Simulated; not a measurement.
# Shell filling in a jellium sphere with rs = 3.38 bohr, N = 24 to 28

Which level does each new electron take in a jellium sphere with rs = 3.38 bohr, and at which counts is the cluster hardest to charge further? Each count tries a few candidate levels and keeps the lowest. The background charge grows with the count, so each cluster is neutral; its cation and anion are computed too.

Program: a radial solver, version 2. Model: non-relativistic spin-polarised Kohn-Sham, PBE, spherically averaged shells. All values are calculated.

## Step 1: The system

| Quantity | Value |
| --- | --- |
| well | a jellium sphere with rs = 3.38 bohr |
| functional | PBE |
| levels | named by radial order: 1s, 1p, 1d, 2s, 1f and so on |
| units | hartree and bohr; summary energies in eV |
| configuration carried in | 1s2 1p6 1d10 2s2 1f(up 3, down 0) (N = 23, energy -1.497643) |

The runs follow, count by count.

## Step 2: 24 electrons

Candidate: add 1f up. Settings:

```ini
kind = jellium
xc = PBE
rs = 3.38  # bohr
electrons = 24
background = 24  # e
configuration = 1s2 1p6 1d10 2s2 1f(up 4, down 0)
```

On the command line:

```console
$ python run_model.py task.json out
```

task.json names the series; the program runs every candidate in turn, and a move starts from the lowest state found so far. In the records, mag is the spin moment and err the last SCF error.

Main fields of the result record, rounded:

```text
{
  "status": "converged",
  "energy_total [hartree]": -1.56133189,
  "energy_kinetic [hartree]": 2.110066,
  "energy_external [hartree]": -69.69515,
  "energy_hartree [hartree]": 34.31173,
  "energy_xc [hartree]": -3.735564,
  "energy_background [hartree]": 35.44758,
  "orbitals [level, occupation, hartree, mean radius in bohr]": [
    ["1s up", 1, -0.233991, 6.13723],
    ["1p up", 3, -0.199684, 7.20351],
    ["1d up", 5, -0.155602, 7.95819],
    ["2s up", 1, -0.131691, 6.47043],
    ["1f up", 4, -0.103726, 8.63617],
    ["1s down", 1, -0.230104, 5.79141],
    ["1p down", 3, -0.19152, 6.95609],
    ["1d down", 5, -0.144226, 7.80289],
    ["2s down", 1, -0.124923, 6.62367]
  ],
  "r2_mean [bohr^2]": 61.9201,
  "mag [bohr magneton]": 4,
  "err": 6.6e-10,
  "spill_out [electrons]": 3.625026
}
```

Candidate: add 1f down. Changed: configuration = 1s2 1p6 1d10 2s2 1f(up 3, down 1).

Result:

```text
{
  "status": "converged",
  "energy_total [hartree]": -1.55131556,
  "energy_kinetic [hartree]": 2.107305,
  "energy_external [hartree]": -69.68713,
  "energy_hartree [hartree]": 34.30405,
  "energy_xc [hartree]": -3.723117,
  "energy_background [hartree]": 35.44758,
  "orbitals [level, occupation, hartree, mean radius in bohr]": [
    ["1s up", 1, -0.23343, 6.04911],
    ["1p up", 3, -0.198093, 7.14761],
    ["1d up", 5, -0.153309, 7.92655],
    ["2s up", 1, -0.130859, 6.51239],
    ["1f up", 3, -0.10102, 8.62509],
    ["1s down", 1, -0.231503, 5.87748],
    ["1p down", 3, -0.194047, 7.02535],
    ["1d down", 5, -0.147681, 7.85017],
    ["2s down", 1, -0.127522, 6.58896],
    ["1f down", 1, -0.0943825, 8.59188]
  ],
  "r2_mean [bohr^2]": 61.95586,
  "mag [bohr magneton]": 2,
  "err": 1.9e-09,
  "spill_out [electrons]": 3.63105
}
```

Candidate: add 2p up. Changed: configuration = 1s2 1p6 1d10 2s2 1f(up 3, down 0) 2p(up 1, down 0).

Result:

```text
{
  "status": "converged",
  "energy_total [hartree]": -1.5311526,
  "energy_kinetic [hartree]": 2.097193,
  "energy_external [hartree]": -69.58637,
  "energy_hartree [hartree]": 34.21516,
  "energy_xc [hartree]": -3.70472,
  "energy_background [hartree]": 35.44758,
  "orbitals [level, occupation, hartree, mean radius in bohr]": [
    ["1s up", 1, -0.237562, 6.17378],
    ["1p up", 3, -0.203655, 7.19663],
    ["1d up", 5, -0.159482, 7.95866],
    ["2s up", 1, -0.13355, 6.58551],
    ["1f up", 3, -0.107612, 8.64247],
    ["2p up", 1, -0.0776281, 8.11109],
    ["1s down", 1, -0.230118, 6.06379],
    ["1p down", 3, -0.194974, 7.09074],
    ["1d down", 5, -0.149466, 7.84903],
    ["2s down", 1, -0.123705, 6.4959]
  ],
  "r2_mean [bohr^2]": 62.48173,
  "mag [bohr magneton]": 4,
  "err": 1.1e-09,
  "spill_out [electrons]": 3.836984
}
```

Candidate: move 1f up to 1f down: the same state as a run above.

The cation, at the same background. Changed: electrons = 23, configuration = 1s2 1p6 1d10 2s2 1f(up 3, down 0).

Result:

```text
{
  "status": "converged",
  "energy_total [hartree]": -1.41305673,
  "energy_kinetic [hartree]": 2.045954,
  "energy_external [hartree]": -67.42163,
  "energy_hartree [hartree]": 32.11038,
  "energy_xc [hartree]": -3.595343,
  "energy_background [hartree]": 35.44758,
  "orbitals [level, occupation, hartree, mean radius in bohr]": [
    ["1s up", 1, -0.326532, 6.10459],
    ["1p up", 3, -0.291877, 7.12136],
    ["1d up", 5, -0.246785, 7.83908],
    ["2s up", 1, -0.220497, 6.30184],
    ["1f up", 3, -0.193316, 8.46604],
    ["1s down", 1, -0.323189, 5.8406],
    ["1p down", 3, -0.285259, 6.93626],
    ["1d down", 5, -0.237695, 7.72264],
    ["2s down", 1, -0.215257, 6.42286]
  ],
  "r2_mean [bohr^2]": 59.52134,
  "mag [bohr magneton]": 3,
  "err": 1.3e-09,
  "spill_out [electrons]": 2.981932
}
```

The anion, at the same background. Changed: electrons = 25, configuration = 1s2 1p6 1d10 2s2 1f(up 5, down 0).

Result:

```text
{
  "status": "converged",
  "energy_total [hartree]": -1.62162795,
  "energy_kinetic [hartree]": 2.161523,
  "energy_external [hartree]": -71.8756,
  "energy_hartree [hartree]": 36.51252,
  "energy_xc [hartree]": -3.867649,
  "energy_background [hartree]": 35.44758,
  "orbitals [level, occupation, hartree, mean radius in bohr]": [
    ["1s up", 1, -0.145133, 6.15673],
    ["1p up", 3, -0.111026, 7.27758],
    ["1d up", 5, -0.0678265, 8.07897],
    ["2s up", 1, -0.0463195, 6.67868],
    ["1f up", 5, -0.0175161, 8.83538],
    ["1s down", 1, -0.140987, 5.73459],
    ["1p down", 3, -0.101644, 6.96685],
    ["1d down", 5, -0.0545138, 7.88362],
    ["2s down", 1, -0.0381001, 6.85538]
  ],
  "r2_mean [bohr^2]": 64.58744,
  "mag [bohr magneton]": 5,
  "err": 1.7e-09,
  "spill_out [electrons]": 4.36472
}
```

| candidate | configuration | above the lowest (eV) |
| --- | --- | --- |
| add 1f up | 1s2 1p6 1d10 2s2 1f(up 4, down 0) | lowest |
| add 1f down | 1s2 1p6 1d10 2s2 1f(up 3, down 1) | 0.273 |
| add 2p up | 1s2 1p6 1d10 2s2 1f(up 3, down 0) 2p(up 1, down 0) | 0.821 |
| move 1f up to 1f down | 1s2 1p6 1d10 2s2 1f(up 3, down 1) | 0.273 |

The series goes on from 1s2 1p6 1d10 2s2 1f(up 4, down 0).

From the same record, its empty bound levels (hartree) and its density (bohr, e/bohr³):

```text
empty: [["2p up", -0.073204], ["1g up", -0.04642], ["2d up", -0.023991], ["1f down", -0.090292], ["2p down", -0.066978], ["1g down", -0.0322]]
r: [0.3148, 1.106, 1.897, 2.688, 3.478, 4.269, 5.06, 5.851, 6.642, 7.433, 8.224, 9.015, 9.806, 10.6, 11.39, 12.18, 12.97, 13.76, 14.55, 15.34]
n: [0.00839, 0.007924, 0.007119, 0.006292, 0.005771, 0.005734, 0.006124, 0.006645, 0.006868, 0.006434, 0.005267, 0.003671, 0.002156, 0.001093, 0.0005078, 0.0002253, 9.785e-05, 4.193e-05, 1.78e-05, 7.487e-06]
```

## Step 3: N = 25

Candidate: add 1f up. Settings:

```ini
kind = jellium
xc = PBE
rs = 3.38  # bohr
electrons = 25
background = 25  # e
configuration = 1s2 1p6 1d10 2s2 1f(up 5, down 0)
```

Main fields of the result record, rounded:

```text
{
  "status": "converged",
  "energy_total [hartree]": -1.62978531,
  "energy_kinetic [hartree]": 2.211909,
  "energy_external [hartree]": -74.64199,
  "energy_hartree [hartree]": 36.76371,
  "energy_xc [hartree]": -3.906661,
  "energy_background [hartree]": 37.94325,
  "orbitals [level, occupation, hartree, mean radius in bohr]": [
    ["1s up", 1, -0.235589, 6.19897],
    ["1p up", 3, -0.201967, 7.28189],
    ["1d up", 5, -0.158834, 8.03478],
    ["2s up", 1, -0.135665, 6.47794],
    ["1f up", 5, -0.107942, 8.70081],
    ["1s down", 1, -0.230967, 5.77261],
    ["1p down", 3, -0.192139, 6.97906],
    ["1d down", 5, -0.145161, 7.84716],
    ["2s down", 1, -0.12756, 6.67312]
  ],
  "r2_mean [bohr^2]": 63.44641,
  "mag [bohr magneton]": 5,
  "err": 6.2e-10,
  "spill_out [electrons]": 3.702412
}
```

Candidate: add 1f down. Changed: configuration = 1s2 1p6 1d10 2s2 1f(up 4, down 1).

Result:

```text
{
  "status": "converged",
  "energy_total [hartree]": -1.61698823,
  "energy_kinetic [hartree]": 2.20842,
  "energy_external [hartree]": -74.63182,
  "energy_hartree [hartree]": 36.75398,
  "energy_xc [hartree]": -3.890823,
  "energy_background [hartree]": 37.94325,
  "orbitals [level, occupation, hartree, mean radius in bohr]": [
    ["1s up", 1, -0.235159, 6.11098],
    ["1p up", 3, -0.200541, 7.22838],
    ["1d up", 5, -0.156757, 8.00576],
    ["2s up", 1, -0.135084, 6.52164],
    ["1f up", 4, -0.105494, 8.69132],
    ["1s down", 1, -0.232413, 5.85731],
    ["1p down", 3, -0.194703, 7.04924],
    ["1d down", 5, -0.148653, 7.89545],
    ["2s down", 1, -0.130301, 6.63874],
    ["1f down", 1, -0.0959643, 8.64333]
  ],
  "r2_mean [bohr^2]": 63.48925,
  "mag [bohr magneton]": 3,
  "err": 8.8e-10,
  "spill_out [electrons]": 3.710385
}
```

Candidate: add 2p up. Changed: configuration = 1s2 1p6 1d10 2s2 1f(up 4, down 0) 2p(up 1, down 0).

Result:

```text
{
  "status": "converged",
  "energy_total [hartree]": -1.59927076,
  "energy_kinetic [hartree]": 2.20039,
  "energy_external [hartree]": -74.53921,
  "energy_hartree [hartree]": 36.67181,
  "energy_xc [hartree]": -3.875512,
  "energy_background [hartree]": 37.94325,
  "orbitals [level, occupation, hartree, mean radius in bohr]": [
    ["1s up", 1, -0.238858, 6.23827],
    ["1p up", 3, -0.205652, 7.27527],
    ["1d up", 5, -0.162435, 8.03505],
    ["2s up", 1, -0.137181, 6.59166],
    ["1f up", 4, -0.111545, 8.70627],
    ["2p up", 1, -0.0811998, 8.05743],
    ["1s down", 1, -0.230325, 6.05876],
    ["1p down", 3, -0.195106, 7.12424],
    ["1d down", 5, -0.150022, 7.89935],
    ["2s down", 1, -0.126083, 6.53319]
  ],
  "r2_mean [bohr^2]": 63.94394,
  "mag [bohr magneton]": 5,
  "err": 4.2e-10,
  "spill_out [electrons]": 3.906293
}
```

Candidate: move 1f up to 1f down: the same state as a run above.

The cation, at the same background. Changed: electrons = 24, configuration = 1s2 1p6 1d10 2s2 1f(up 4, down 0).

Result:

```text
{
  "status": "converged",
  "energy_total [hartree]": -1.47759667,
  "energy_kinetic [hartree]": 2.15043,
  "energy_external [hartree]": -72.29888,
  "energy_hartree [hartree]": 34.49211,
  "energy_xc [hartree]": -3.764511,
  "energy_background [hartree]": 37.94325,
  "orbitals [level, occupation, hartree, mean radius in bohr]": [
    ["1s up", 1, -0.327263, 6.16908],
    ["1p up", 3, -0.293334, 7.20346],
    ["1d up", 5, -0.24927, 7.92109],
    ["2s up", 1, -0.223878, 6.31856],
    ["1f up", 4, -0.196905, 8.53995],
    ["1s down", 1, -0.323047, 5.82236],
    ["1p down", 3, -0.284877, 6.96215],
    ["1d down", 5, -0.237666, 7.77115],
    ["2s down", 1, -0.217208, 6.48181]
  ],
  "r2_mean [bohr^2]": 61.11287,
  "mag [bohr magneton]": 4,
  "err": 1e-09,
  "spill_out [electrons]": 3.064208
}
```

The anion, at the same background. Changed: electrons = 26, configuration = 1s2 1p6 1d10 2s2 1f(up 6, down 0).

Result:

```text
{
  "status": "converged",
  "energy_total [hartree]": -1.69454077,
  "energy_kinetic [hartree]": 2.261396,
  "energy_external [hartree]": -76.89417,
  "energy_hartree [hartree]": 39.03582,
  "energy_xc [hartree]": -4.040837,
  "energy_background [hartree]": 37.94325,
  "orbitals [level, occupation, hartree, mean radius in bohr]": [
    ["1s up", 1, -0.147388, 6.21687],
    ["1p up", 3, -0.113944, 7.35288],
    ["1d up", 5, -0.0716291, 8.14976],
    ["2s up", 1, -0.0506948, 6.67192],
    ["1f up", 6, -0.0221794, 8.88633],
    ["1s down", 1, -0.142615, 5.71655],
    ["1p down", 3, -0.103041, 6.98756],
    ["1d down", 5, -0.0561984, 7.92341],
    ["2s down", 1, -0.041221, 6.8906]
  ],
  "r2_mean [bohr^2]": 66.02634,
  "mag [bohr magneton]": 6,
  "err": 1.5e-09,
  "spill_out [electrons]": 4.434365
}
```

| candidate | configuration | above the lowest (eV) |
| --- | --- | --- |
| add 1f up | 1s2 1p6 1d10 2s2 1f(up 5, down 0) | lowest |
| add 1f down | 1s2 1p6 1d10 2s2 1f(up 4, down 1) | 0.348 |
| add 2p up | 1s2 1p6 1d10 2s2 1f(up 4, down 0) 2p(up 1, down 0) | 0.830 |
| move 1f up to 1f down | 1s2 1p6 1d10 2s2 1f(up 4, down 1) | 0.348 |

Lowest: 1s2 1p6 1d10 2s2 1f(up 5, down 0).

## Step 4: 26 electrons

Candidate: add 1f up. Settings:

```ini
kind = jellium
xc = PBE
rs = 3.38  # bohr
electrons = 26
background = 26  # e
configuration = 1s2 1p6 1d10 2s2 1f(up 6, down 0)
```

Main fields of the result record, rounded:

```text
{
  "status": "converged",
  "energy_total [hartree]": -1.70261596,
  "energy_kinetic [hartree]": 2.3111,
  "energy_external [hartree]": -79.72759,
  "energy_hartree [hartree]": 39.28698,
  "energy_xc [hartree]": -4.079491,
  "energy_background [hartree]": 40.50638,
  "orbitals [level, occupation, hartree, mean radius in bohr]": [
    ["1s up", 1, -0.236959, 6.25704],
    ["1p up", 3, -0.203964, 7.35774],
    ["1d up", 5, -0.161722, 8.10991],
    ["2s up", 1, -0.139321, 6.4894],
    ["1f up", 6, -0.111768, 8.76599],
    ["1s down", 1, -0.231694, 5.75131],
    ["1p down", 3, -0.192593, 7.00039],
    ["1d down", 5, -0.145909, 7.89116],
    ["2s down", 1, -0.129957, 6.72781]
  ],
  "r2_mean [bohr^2]": 64.94241,
  "mag [bohr magneton]": 6,
  "err": 8.1e-10,
  "spill_out [electrons]": 3.774424
}
```

Candidate: add 1f down. Changed: configuration = 1s2 1p6 1d10 2s2 1f(up 5, down 1).

Result:

```text
{
  "status": "converged",
  "energy_total [hartree]": -1.68724187,
  "energy_kinetic [hartree]": 2.306948,
  "energy_external [hartree]": -79.71545,
  "energy_hartree [hartree]": 39.2754,
  "energy_xc [hartree]": -4.060527,
  "energy_background [hartree]": 40.50638,
  "orbitals [level, occupation, hartree, mean radius in bohr]": [
    ["1s up", 1, -0.236645, 6.16883],
    ["1p up", 3, -0.20268, 7.30613],
    ["1d up", 5, -0.159827, 8.08301],
    ["2s up", 1, -0.138949, 6.5348],
    ["1f up", 5, -0.109539, 8.75777],
    ["1s down", 1, -0.233171, 5.83468],
    ["1p down", 3, -0.19518, 7.07163],
    ["1d down", 5, -0.149427, 7.94053],
    ["2s down", 1, -0.13282, 6.6939],
    ["1f down", 1, -0.0973353, 8.69582]
  ],
  "r2_mean [bohr^2]": 64.99086,
  "mag [bohr magneton]": 4,
  "err": 1.6e-09,
  "spill_out [electrons]": 3.784259
}
```

Candidate: add 2p up. Changed: configuration = 1s2 1p6 1d10 2s2 1f(up 5, down 0) 2p(up 1, down 0).

Result:

```text
{
  "status": "converged",
  "energy_total [hartree]": -1.67190994,
  "energy_kinetic [hartree]": 2.300721,
  "energy_external [hartree]": -79.6303,
  "energy_hartree [hartree]": 39.19927,
  "energy_xc [hartree]": -4.047989,
  "energy_background [hartree]": 40.50638,
  "orbitals [level, occupation, hartree, mean radius in bohr]": [
    ["1s up", 1, -0.239969, 6.29867],
    ["1p up", 3, -0.2074, 7.35113],
    ["1d up", 5, -0.165076, 8.1099],
    ["2s up", 1, -0.140544, 6.60199],
    ["1f up", 5, -0.115121, 8.77071],
    ["2p up", 1, -0.0845649, 8.01532],
    ["1s down", 1, -0.230448, 6.05013],
    ["1p down", 3, -0.195118, 7.15595],
    ["1d down", 5, -0.15043, 7.94921],
    ["2s down", 1, -0.128288, 6.57629]
  ],
  "r2_mean [bohr^2]": 65.38588,
  "mag [bohr magneton]": 6,
  "err": 1.6e-09,
  "spill_out [electrons]": 3.97021
}
```

The cation, at the same background. Changed: electrons = 25, configuration = 1s2 1p6 1d10 2s2 1f(up 5, down 0).

Result:

```text
{
  "status": "converged",
  "energy_total [hartree]": -1.5469116,
  "energy_kinetic [hartree]": 2.252062,
  "energy_external [hartree]": -77.31586,
  "energy_hartree [hartree]": 36.94614,
  "energy_xc [hartree]": -3.935632,
  "energy_background [hartree]": 40.50638,
  "orbitals [level, occupation, hartree, mean radius in bohr]": [
    ["1s up", 1, -0.327787, 6.22963],
    ["1p up", 3, -0.294518, 7.28259],
    ["1d up", 5, -0.251413, 8.00096],
    ["2s up", 1, -0.226927, 6.33806],
    ["1f up", 5, -0.200091, 8.61316],
    ["1s down", 1, -0.322805, 5.80157],
    ["1p down", 3, -0.284367, 6.98628],
    ["1d down", 5, -0.237485, 7.81898],
    ["2s down", 1, -0.218923, 6.54472]
  ],
  "r2_mean [bohr^2]": 62.6687,
  "mag [bohr magneton]": 5,
  "err": 1.1e-09,
  "spill_out [electrons]": 3.140937
}
```

The anion, at the same background. Changed: electrons = 27, configuration = 1s2 1p6 1d10 2s2 1f(up 7, down 0).

Result:

```text
{
  "status": "converged",
  "energy_total [hartree]": -1.77145339,
  "energy_kinetic [hartree]": 2.358752,
  "energy_external [hartree]": -82.05036,
  "energy_hartree [hartree]": 41.62932,
  "energy_xc [hartree]": -4.215546,
  "energy_background [hartree]": 40.50638,
  "orbitals [level, occupation, hartree, mean radius in bohr]": [
    ["1s up", 1, -0.149414, 6.27345],
    ["1p up", 3, -0.116577, 7.42601],
    ["1d up", 5, -0.0750964, 8.21984],
    ["2s up", 1, -0.0547817, 6.67121],
    ["1f up", 7, -0.0264802, 8.94004],
    ["1s down", 1, -0.144094, 5.69593],
    ["1p down", 3, -0.104257, 7.0067],
    ["1d down", 5, -0.0576803, 7.96343],
    ["2s down", 1, -0.0441169, 6.93317]
  ],
  "r2_mean [bohr^2]": 67.4431,
  "mag [bohr magneton]": 7,
  "err": 1.2e-09,
  "spill_out [electrons]": 4.498998
}
```

| candidate | configuration | above the lowest (eV) |
| --- | --- | --- |
| add 1f up | 1s2 1p6 1d10 2s2 1f(up 6, down 0) | lowest |
| add 1f down | 1s2 1p6 1d10 2s2 1f(up 5, down 1) | 0.418 |
| add 2p up | 1s2 1p6 1d10 2s2 1f(up 5, down 0) 2p(up 1, down 0) | 0.836 |

The series goes on from 1s2 1p6 1d10 2s2 1f(up 6, down 0).

(Continued in part 2 of 2.)
